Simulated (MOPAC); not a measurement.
**C3H7Br (2-bromopropane) at PM6-D3**

What is the vertical ionisation energy of C3H7Br (2-bromopropane) at PM6-D3? 

The calculation is run with MOPAC 23.2.5.

9 further runs of the same task are left out: 1 that didn't finish, 8 set aside as unsound or not needed.

### 1 The structure to begin with

C3H7Br: 11 atoms, total charge 0, spin state singlet. As SMILES, `CC(C)Br`. Geometry: optimised at PM6-D3.

Bond lengths: C1–C2 1.514 Å, C2–C3 1.514 Å, C2–Br4 2.013 Å, C1–H5 1.099 Å, C1–H6 1.099 Å, C1–H7 1.099 Å, C2–H8 1.113 Å, C3–H9 1.099 Å, C3–H10 1.099 Å, C3–H11 1.099 Å. Some angles: C1–C2–C3 113.3°, C1–C2–Br4 108.4°, C3–C2–Br4 108.4°, C1–C2–H8 111.3°, C3–C2–H8 111.3°, Br4–C2–H8 103.6°, C2–C1–H5 112.1°, C2–C1–H6 112.2°, C2–C1–H7 111.0°, C2–C3–H9 111.0°.

### 2 The harmonic vibrations at PM6-D3

Contents of run.mop:

```
PM6-D3 FORCE CHARGE=0 THERMO THREADS=1 AUX(PRECISION=6)
job C3H7Br

C -0.470047 1 0.970822 1 -0.728194 1
C 0.020096 1 -0.417765 1 -0.376421 1
C 0.643126 1 -0.503010 1 1.000811 1
Br -1.546625 1 -1.680406 1 -0.443913 1
H -0.939401 1 1.004188 1 -1.721400 1
H -1.217090 1 1.340910 1 -0.011577 1
H 0.359331 1 1.691438 1 -0.732480 1
H 0.709047 1 -0.812729 1 -1.156768 1
H 1.522052 1 0.151926 1 1.076294 1
H -0.056555 1 -0.198726 1 1.792298 1
H 0.971739 1 -1.523335 1 1.243192 1
```

Run with:

```console
$ mopac run.mop
```

run.out:

```text
MOPAC v23.2.5
PM6-D3 CALCULATION RESULTS
[...]
           Empirical Formula: C3 H7 Br  =    11 atoms
      MOLECULAR POINT GROUP   :   Cs
[...]
 DIPOLE           X         Y         Z       TOTAL
 POINT-CHG.    -1.047     1.592    -2.363     3.036
 HYBRID         0.083    -0.127     0.428     0.454
 SUM           -0.964     1.466    -1.934     2.611
          GRADIENT NORM =   0.04833
[...]
          ZERO POINT ENERGY      53.465 KCAL/MOL
[...]
 FREQUENCY           185.45         C  3 -- H  9         +16.9% (211.2%)      1.1%
[...]
 FREQUENCY           205.00         C  3 -- H 10         +16.5% (188.9%)      2.0%
[...]
 FREQUENCY          2690.37         C  1 -- H  7         +27.7% ( 54.2%)     98.4%
[...]
 FREQUENCY          2697.44         C  1 -- H  6         +23.3% ( 49.3%)     99.5%
[...]
 FREQUENCY          2783.43         C  3 -- H 10         +17.5% ( 40.3%)     95.9%
[...]
 FREQUENCY          2786.62         C  1 -- H  6         +18.2% ( 41.0%)     95.8%
[...]
   TEMP. (K)   PARTITION FUNCTION   H.O.F.    ENTHALPY  HEAT CAPACITY ENTROPY
                                   KCAL/MOL   CAL/MOLE    CAL/K/MOL  CAL/K/MOL
 298.00  VIB.     0.6002D+01                  1719.5413    12.9233     9.3316
         ROT.     0.1216D+06                   888.2803     2.9808    26.2484
         INT.     0.7300D+06                  2607.8216    15.9041    35.5800
         TRA.     0.1319D+28                  1480.4672     4.9680    40.3327
         TOT.                      -24.426    4088.2888    20.8722    75.9127
 200.00  VIB.     0.2417D+01                   690.6422     8.2130     5.2071
         ROT.     0.6687D+05                   596.1613     2.9808    25.0597
[...]
           FORCE CONSTANT IN CARTESIAN COORDINATES (Millidynes/A)
    ATOM   CHEMICAL       X               Y               Z
   NUMBER   SYMBOL  FORCE CONSTANT  FORCE CONSTANT  FORCE CONSTANT
      1       C        7.237323        6.412357        6.321542
      2       C        7.252817        6.698349        4.841689
      3       C        6.593175        7.056511        6.321537
      4      Br        0.632763        0.960636        1.951322
      5       H        1.276646        3.578436        0.534551
      6       H        1.281492        1.371113        2.746710
      7       H        1.194570        1.225927        2.897644
      8       H        1.212124        1.768245        2.484751
      9       H        0.800002        1.620482        2.897657
     10       H        0.867920        1.784696        2.746699
[...]
 * JOB ENDED NORMALLY *
[...]
```

Wall time 0.14 s (1 thread of Arm Neoverse V1, shared host).

### 3 The doublet cation: a single-point energy at PM6-D3

Contents of c3h7br.mop:

```
PM6-D3 CHARGE=1 1SCF UHF DISP THREADS=1 AUX(PRECISION=6)
job C3H7Br

C -0.470047 1 0.970822 1 -0.728194 1
C 0.020096 1 -0.417765 1 -0.376421 1
C 0.643126 1 -0.503010 1 1.000811 1
Br -1.546625 1 -1.680406 1 -0.443913 1
H -0.939401 1 1.004188 1 -1.721400 1
H -1.217090 1 1.340910 1 -0.011577 1
H 0.359331 1 1.691438 1 -0.732480 1
H 0.709047 1 -0.812729 1 -1.156768 1
H 1.522052 1 0.151926 1 1.076294 1
H -0.056555 1 -0.198726 1 1.792298 1
H 0.971739 1 -1.523335 1 1.243192 1
```

Run with:

```console
$ mopac c3h7br.mop
```

c3h7br.out, cut to the lines that bear on the results:

```text
MOPAC v23.2.5
PM6-D3 CALCULATION RESULTS
[...]
           Empirical Formula: C3 H7 Br  =    11 atoms
      MOLECULAR POINT GROUP   :   Cs
[...]
     SCF FIELD WAS ACHIEVED
[...]
                              SUM =        204.95271 KCAL/MOL = FINAL HEAT OF FORMATION
          TOTAL ENERGY            =       -681.50274 EV
          ELECTRONIC ENERGY       =      -2351.36879 EV
          CORE-CORE REPULSION     =       1669.86605 EV
          COSMO AREA              =        119.72 SQUARE ANGSTROMS
          COSMO VOLUME            =        109.41 CUBIC ANGSTROMS
          IONIZATION POTENTIAL    =         16.959652 EV
          ALPHA SOMO LUMO (EV)    =        -17.292 -6.220
          BETA  SOMO LUMO (EV)    =        -16.960 -9.493
          NO. OF ALPHA ELECTRONS  =         13
          NO. OF BETA  ELECTRONS  =         12
          MOLECULAR WEIGHT        =        122.9923         POINT GROUP:  Cs
[...]
                             CARTESIAN COORDINATES
   1    C       -0.470047000     0.970822000    -0.728194000
[...]
              NET ATOMIC CHARGES AND DIPOLE CONTRIBUTIONS
  ATOM NO.   TYPE          CHARGE      No. of ELECS.   s-Pop       p-Pop       d-Pop
    1          C          -0.542108        4.5421     1.09410     3.44801
    2          C           0.158279        3.8417     1.13852     2.70320
    3          C          -0.542967        4.5430     1.09426     3.44870
    4         Br           0.490669        6.5093     1.98660     4.51343     0.00930
    5          H           0.201249        0.7988     0.79875
    6          H           0.199050        0.8009     0.80095
    7          H           0.225388        0.7746     0.77461
    8          H           0.185851        0.8141     0.81415
    9          H           0.224342        0.7757     0.77566
   10          H           0.199530        0.8005     0.80047
   11          H           0.200716        0.7993     0.79928
 DIPOLE           X         Y         Z       TOTAL
 POINT-CHG.     2.072     1.524    -0.056     2.573
 HYBRID        -0.561    -0.439    -0.010     0.712
 SUM            1.511     1.085    -0.066     1.862
[...]
                    (S**2)  =    0.756181
[...]
 * JOB ENDED NORMALLY *
[...]
```

Run time: 0.06 s. Hardware: 1 thread of Arm Neoverse V1, shared host.

### 4 Summary of results

At PM6-D3:

```
                                          quantity           value
                  run 2, PM6-D3: heat of formation  -24.4 kcal/mol
         run 2, PM6-D3: lowest harmonic wavenumber        185 cm⁻¹
        run 2, PM6-D3: highest harmonic wavenumber       2787 cm⁻¹
                  run 2, PM6-D3: zero-point energy    223.7 kJ/mol
                      doublet cation: total energy    -25.04476 Eh
        doublet cation: HOMO energy (over α and β)       -16.96 eV
        doublet cation: LUMO energy (over α and β)        -9.49 eV
                 doublet cation: dispersion energy   -10.67 kJ/mol
                 doublet cation: heat of formation  205.0 kcal/mol
                              doublet cation: ⟨S²⟩           0.756
vertical ionisation energy (to the doublet cation)        9.947 eV
```

What this shows: Removing an electron at fixed nuclei costs 9.95 eV (960 kJ/mol). All 27 modes (run 2, PM6-D3) are real, so the shape is a minimum at this level.
